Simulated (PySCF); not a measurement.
# HIO: NMR shieldings, spin-spin couplings, relativistic core levels, part 2 of 2

PySCF 2.14.0. Atoms count from 0. Earlier steps stand in the parts before.

### Step 6. NMR shieldings: PBE0/pcJ-1 I:dyall-v2z, non-relativistic

What the job is given:

```
{"job": {"kind": "hnmr", "xc": "PBE0", "basis": {"default": "pcJ-1", "I": "dyall-v2z"}, "rel": "nr"}, "charge": 0, "multiplicity": 1}
O     -0.423294     0.543912     0.106861
I      1.514334    -0.007317     0.086562
H     -0.904047    -0.295738     0.079610
```

Level: PBE0/pcJ-1 I:dyall-v2z GIAO NMR shielding, non-relativistic, Gaussian nuclei, gas phase.

The program printed:

```text
non-relativistic SCF
coarse grid: 15680 points
cycle   1  E = -6995.5496042772  dE = -2.449e+02  |g| = 8.556e+00  |ddm| = 2.875e+00
cycle   2  E = -6995.3479715744  dE =  2.016e-01  |g| = 2.776e+00  |ddm| = 1.763e+00
cycle   3  E = -6995.2212831458  dE =  1.267e-01  |g| = 2.065e+00  |ddm| = 2.309e+00
cycle   4  E = -6995.8151029310  dE = -5.938e-01  |g| = 5.038e-01  |ddm| = 1.490e+00
cycle   5  E = -6995.8546365069  dE = -3.953e-02  |g| = 1.487e-01  |ddm| = 3.824e-01
cycle   6  E = -6995.8585396216  dE = -3.903e-03  |g| = 1.516e-02  |ddm| = 1.061e-01
cycle   7  E = -6995.8585749252  dE = -3.530e-05  |g| = 2.067e-03  |ddm| = 1.107e-02
cycle   8  E = -6995.8585756765  dE = -7.513e-07  |g| = 4.567e-04  |ddm| = 2.397e-03
final grid: 30624 points
cycle   9  E = -6995.8587872019  dE = -4.244e-08  |g| = 5.281e-04  |ddm| = 9.152e-04
cycle  10  E = -6995.8587872067  dE = -4.749e-09  |g| = 3.831e-04  |ddm| = 6.157e-04
cycle  11  E = -6995.8587872192  dE = -1.249e-08  |g| = 7.176e-05  |ddm| = 3.113e-04
cycle  12  E = -6995.8587872190  dE =  1.710e-10  |g| = 6.865e-05  |ddm| = 7.669e-05
converged SCF energy = -6995.8587872190
check of the scalar solution
cycle   1  E = -6995.8587872190  dE = -6.996e+03  |FDS-SDF| = 6.865e-05
cycle   2  E = -6995.8587872177  dE =  1.365e-09  |FDS-SDF| = 1.129e-04
cycle   3  E = -6995.8587872199  dE = -2.211e-09  |FDS-SDF| = 2.486e-06
converged, E = -6995.8587872199

Field gradients (au) and densities at the nuclei (bohr^-3)
atom        Vxx        Vyy        Vzz        centre      nuclear mean
  0 O      0.3233     1.9973    -2.3207        308.824        308.811
  1 I     -7.9042    -8.1606    16.0648     104144.511     103768.252
  2 H     -0.1809    -0.2606     0.4415          0.460          0.460

Core orbital energies (eV)
atom   shell        mean    spread
  1 I  1s       -31742.670   0.000
  1 I  2s        -4807.133   0.000
  1 I  3s         -978.580   0.000
  1 I  4s         -174.935   0.000
  1 I  5s          -18.872   0.000
  1 I  2p        -4514.893   0.085
  1 I  3p         -855.244   0.244
  1 I  4p         -131.189   0.587
  1 I  3d         -626.723   0.228
  1 I  4d          -56.293   0.679

Shielding tensors (ppm)
atom      isotropic    diamagn.    paramagn.     s11        s22        s33       span
  0 O       576.97      388.29      188.68     338.86     541.08     850.97     512.12
  1 I       556.78     5501.19    -4944.41   -2288.35   -1548.79    5507.48    7795.82
  2 H        35.20       29.63        5.57      16.33      31.51      57.76      41.44
```

Wall time 5.8 s (1 thread of Intel Xeon 6975P-C, shared host); peak memory 0.73 GiB.

### Step 7. Spin-spin couplings: PBE0/pcJ-1 I:dyall-v2z, non-relativistic

What the job is given:

```
{"job": {"kind": "hj", "xc": "PBE0", "basis": {"default": "pcJ-1", "I": "dyall-v2z"}, "rel": "nr", "atoms": [1]}, "charge": 0, "multiplicity": 1}
O     -0.423294     0.543912     0.106861
I      1.514334    -0.007317     0.086562
H     -0.904047    -0.295738     0.079610
```

With the program's defaults for keys left out, this is: PBE0/pcJ-1 I:dyall-v2z indirect spin-spin coupling, non-relativistic, Gaussian nuclei, gas phase.

The program printed:

```text
non-relativistic SCF
coarse grid: 15680 points
cycle   1  E = -6995.5496042772  dE = -2.449e+02  |g| = 8.556e+00  |ddm| = 2.875e+00
cycle   2  E = -6995.3479715744  dE =  2.016e-01  |g| = 2.776e+00  |ddm| = 1.763e+00
cycle   3  E = -6995.2212831458  dE =  1.267e-01  |g| = 2.065e+00  |ddm| = 2.309e+00
cycle   4  E = -6995.8151029310  dE = -5.938e-01  |g| = 5.038e-01  |ddm| = 1.490e+00
cycle   5  E = -6995.8546365069  dE = -3.953e-02  |g| = 1.487e-01  |ddm| = 3.824e-01
cycle   6  E = -6995.8585396216  dE = -3.903e-03  |g| = 1.516e-02  |ddm| = 1.061e-01
cycle   7  E = -6995.8585749252  dE = -3.530e-05  |g| = 2.067e-03  |ddm| = 1.107e-02
cycle   8  E = -6995.8585756765  dE = -7.513e-07  |g| = 4.567e-04  |ddm| = 2.397e-03
final grid: 30624 points
cycle   9  E = -6995.8587872019  dE = -4.244e-08  |g| = 5.281e-04  |ddm| = 9.152e-04
cycle  10  E = -6995.8587872067  dE = -4.749e-09  |g| = 3.831e-04  |ddm| = 6.157e-04
cycle  11  E = -6995.8587872192  dE = -1.249e-08  |g| = 7.176e-05  |ddm| = 3.113e-04
cycle  12  E = -6995.8587872190  dE =  1.710e-10  |g| = 6.865e-05  |ddm| = 7.669e-05
converged SCF energy = -6995.8587872190
two-component SCF
cycle   1  E = -6995.8587872190  dE = -6.996e+03  |FDS-SDF| = 6.865e-05
cycle   2  E = -6995.8587872177  dE =  1.356e-09  |FDS-SDF| = 1.129e-04
cycle   3  E = -6995.8587872199  dE = -2.215e-09  |FDS-SDF| = 2.483e-06
converged, E = -6995.8587872199

Indirect spin-spin couplings
  i        j     bonds      J/Hz   K/1e19 T2/J   anisotropy/Hz
  1 127I    0  17O    1     -424.56     1293.65       530.5
  1 127I    2   1H    2       52.73       21.79       111.2
```

It took 14 s on 1 thread of Intel Xeon 6975P-C, shared host; peak memory 0.62 GiB.

### Step 8. NMR shieldings: PBE0/pcJ-1 I:dyall-v2z, spin-free

What the job is given:

```
{"job": {"kind": "hnmr", "xc": "PBE0", "basis": {"default": "pcJ-1", "I": "dyall-v2z"}, "rel": "sf"}, "charge": 0, "multiplicity": 1}
O     -0.423294     0.543912     0.106861
I      1.514334    -0.007317     0.086562
H     -0.904047    -0.295738     0.079610
```

Level: PBE0/pcJ-1 I:dyall-v2z GIAO NMR shielding, spin-free X2C, Gaussian nuclei, gas phase.

The program printed:

```text
spin-free SCF
coarse grid: 15680 points
cycle   1  E = -7191.0287564515  dE = -1.742e-01  |g| = 6.251e-01  |ddm| = 1.728e+00
cycle   2  E = -7190.8350746605  dE =  1.937e-01  |g| = 1.122e+00  |ddm| = 1.065e+00
cycle   3  E = -7191.0910892757  dE = -2.560e-01  |g| = 1.237e-01  |ddm| = 8.291e-01
cycle   4  E = -7191.0941253850  dE = -3.036e-03  |g| = 3.805e-02  |ddm| = 1.321e-01
cycle   5  E = -7191.0942616373  dE = -1.363e-04  |g| = 5.927e-03  |ddm| = 2.598e-02
cycle   6  E = -7191.0942669236  dE = -5.286e-06  |g| = 6.831e-04  |ddm| = 4.295e-03
final grid: 30624 points
cycle   7  E = -7191.0950266346  dE = -3.866e-06  |g| = 3.426e-03  |ddm| = 1.254e-03
cycle   8  E = -7191.0950266508  dE = -1.624e-08  |g| = 4.529e-04  |ddm| = 8.073e-04
cycle   9  E = -7191.0950266465  dE =  4.316e-09  |g| = 5.010e-04  |ddm| = 6.553e-04
cycle  10  E = -7191.0950266781  dE = -3.158e-08  |g| = 1.434e-04  |ddm| = 3.588e-04
cycle  11  E = -7191.0950266827  dE = -4.593e-09  |g| = 7.890e-06  |ddm| = 1.113e-04
converged SCF energy = -7191.0950266827
check of the scalar solution
cycle   1  E = -7191.0950266827  dE = -7.191e+03  |FDS-SDF| = 7.890e-06
cycle   2  E = -7191.0950266827  dE =  3.638e-12  |FDS-SDF| = 6.952e-06
converged, E = -7191.0950266827

Field gradients (au) and densities at the nuclei (bohr^-3)
atom        Vxx        Vyy        Vzz        centre      nuclear mean
  0 O      0.3305     2.0185    -2.3491        311.420        311.409
  1 I     -9.2728    -9.5705    18.8433     245865.753     238059.568
  2 H     -0.1810    -0.2609     0.4419          0.460          0.460
without picture change
  1 I                           20.5571                    537996.219

Core orbital energies (eV)
atom   shell        mean    spread
  1 I  1s       -33021.519   0.000
  1 I  2s        -5127.430   0.000
  1 I  3s        -1046.124   0.000
  1 I  4s         -188.477   0.000
  1 I  5s          -20.096   0.000
  1 I  2p        -4603.977   0.085
  1 I  3p         -874.983   0.246
  1 I  4p         -134.096   0.593
  1 I  3d         -617.058   0.235
  1 I  4d          -53.792   0.703

Shielding tensors (ppm)
atom      isotropic    diamagn.    paramagn.     s11        s22        s33       span
  0 O       558.40      388.29      170.11     337.04     524.56     813.59     476.55
  1 I        68.69     5556.45    -5487.75   -3150.05   -2360.95    5717.07    8867.12
  2 H        34.90       29.60        5.30      16.58      31.47      56.66      40.08
```

It took 6 s on 1 thread of Intel Xeon 6975P-C, shared host; peak memory 0.75 GiB.

### Step 9. Spin-spin couplings: PBE0/pcJ-1 I:dyall-v2z, spin-free

What the job is given:

```
{"job": {"kind": "hj", "xc": "PBE0", "basis": {"default": "pcJ-1", "I": "dyall-v2z"}, "rel": "sf", "atoms": [1]}, "charge": 0, "multiplicity": 1}
O     -0.423294     0.543912     0.106861
I      1.514334    -0.007317     0.086562
H     -0.904047    -0.295738     0.079610
```

Level: PBE0/pcJ-1 I:dyall-v2z indirect spin-spin coupling, X2C without spin-orbit coupling, Gaussian nuclei, gas phase.

The program printed:

```text
spin-free SCF
coarse grid: 15680 points
cycle   1  E = -7191.0287564515  dE = -1.742e-01  |g| = 6.251e-01  |ddm| = 1.728e+00
cycle   2  E = -7190.8350746605  dE =  1.937e-01  |g| = 1.122e+00  |ddm| = 1.065e+00
cycle   3  E = -7191.0910892757  dE = -2.560e-01  |g| = 1.237e-01  |ddm| = 8.291e-01
cycle   4  E = -7191.0941253850  dE = -3.036e-03  |g| = 3.805e-02  |ddm| = 1.321e-01
cycle   5  E = -7191.0942616373  dE = -1.363e-04  |g| = 5.927e-03  |ddm| = 2.598e-02
cycle   6  E = -7191.0942669236  dE = -5.286e-06  |g| = 6.831e-04  |ddm| = 4.295e-03
final grid: 30624 points
cycle   7  E = -7191.0950266346  dE = -3.866e-06  |g| = 3.426e-03  |ddm| = 1.254e-03
cycle   8  E = -7191.0950266508  dE = -1.624e-08  |g| = 4.529e-04  |ddm| = 8.073e-04
cycle   9  E = -7191.0950266465  dE =  4.316e-09  |g| = 5.010e-04  |ddm| = 6.553e-04
cycle  10  E = -7191.0950266781  dE = -3.158e-08  |g| = 1.434e-04  |ddm| = 3.588e-04
cycle  11  E = -7191.0950266827  dE = -4.593e-09  |g| = 7.890e-06  |ddm| = 1.113e-04
converged SCF energy = -7191.0950266827
two-component SCF
cycle   1  E = -7191.0950266811  dE = -7.191e+03  |FDS-SDF| = 7.890e-06
cycle   2  E = -7191.0950266811  dE =  4.547e-12  |FDS-SDF| = 6.952e-06
converged, E = -7191.0950266811

Indirect spin-spin couplings
  i        j     bonds      J/Hz   K/1e19 T2/J   anisotropy/Hz
  1 127I    0  17O    1     -549.45     1674.18       681.8
  1 127I    2   1H    2       70.09       28.96      -124.8
```

It took 15 s on 1 thread of Intel Xeon 6975P-C, shared host; peak memory 0.62 GiB.

### Step 10. Shieldings side by side

```tsv
run	I1	O0	H2	time
step 3, PBE0/pcJ-1 I:dyall-v2z, spin–orbit	2196.7	472.8	34.3	24 s
step 6, PBE0/pcJ-1 I:dyall-v2z, non-relativistic	556.8	577.0	35.2	5.8 s
step 8, PBE0/pcJ-1 I:dyall-v2z, spin-free	68.7	558.4	34.9	6 s
```

### Step 11. What came out

This closing draws on all 2 parts.

| quantity | value |
| --- | --- |
| point group | Cs |
| rotational constants (main isotopes) | 613.14, 8.18, 8.07 GHz |
| energy from spin-orbit coupling (step 3, PBE0/pcJ-1 I:dyall-v2z, spin–orbit) | -1.2367 Eh |
| shieldings (step 3, PBE0/pcJ-1 I:dyall-v2z, spin–orbit) | O0 472.8, I1 2196.7, H2 34.3 ppm |
| energy from spin-orbit coupling (step 4, PBE0/pcJ-1 I:dyall-v2z, spin–orbit) | -1.2367 Eh |
| largest reduced coupling (step 4, PBE0/pcJ-1 I:dyall-v2z, spin–orbit) | I1–O0: J = -447.0 Hz, K = 1362·10¹⁹ T²/J |
| I1 3d5/2 binding energy (step 5, PBE0/pcJ-1 I:dyall-v2z, spin–orbit) | 625.2 eV, 3d3/2 637.0 eV |
| I1 4d5/2 binding energy (step 5, PBE0/pcJ-1 I:dyall-v2z, spin–orbit) | 57.6 eV, 4d3/2 59.4 eV |
| energy from spin-orbit coupling (step 5, PBE0/pcJ-1 I:dyall-v2z, spin–orbit) | -1.2367 Eh |
| shieldings (step 6, PBE0/pcJ-1 I:dyall-v2z, non-relativistic) | O0 577.0, I1 556.8, H2 35.2 ppm |
| largest reduced coupling (step 7, PBE0/pcJ-1 I:dyall-v2z, non-relativistic) | I1–O0: J = -424.6 Hz, K = 1294·10¹⁹ T²/J |
| shieldings (step 8, PBE0/pcJ-1 I:dyall-v2z, spin-free) | O0 558.4, I1 68.7, H2 34.9 ppm |
| largest reduced coupling (step 9, PBE0/pcJ-1 I:dyall-v2z, spin-free) | I1–O0: J = -549.4 Hz, K = 1674·10¹⁹ T²/J |

**Reading.** The optimisation took 4 steps and gained 0.082 eV; among the close pairs (by a distance rule), O0–I1 changed most, from 1.933 to 2.015 Å. In step 3, I1 has the widest tensor, 5781 ppm. Couplings to heavy atoms from non-relativistic runs lack large relativistic terms. I1 moves most between the runs, by 2128 ppm; the labels say what changes from run to run.
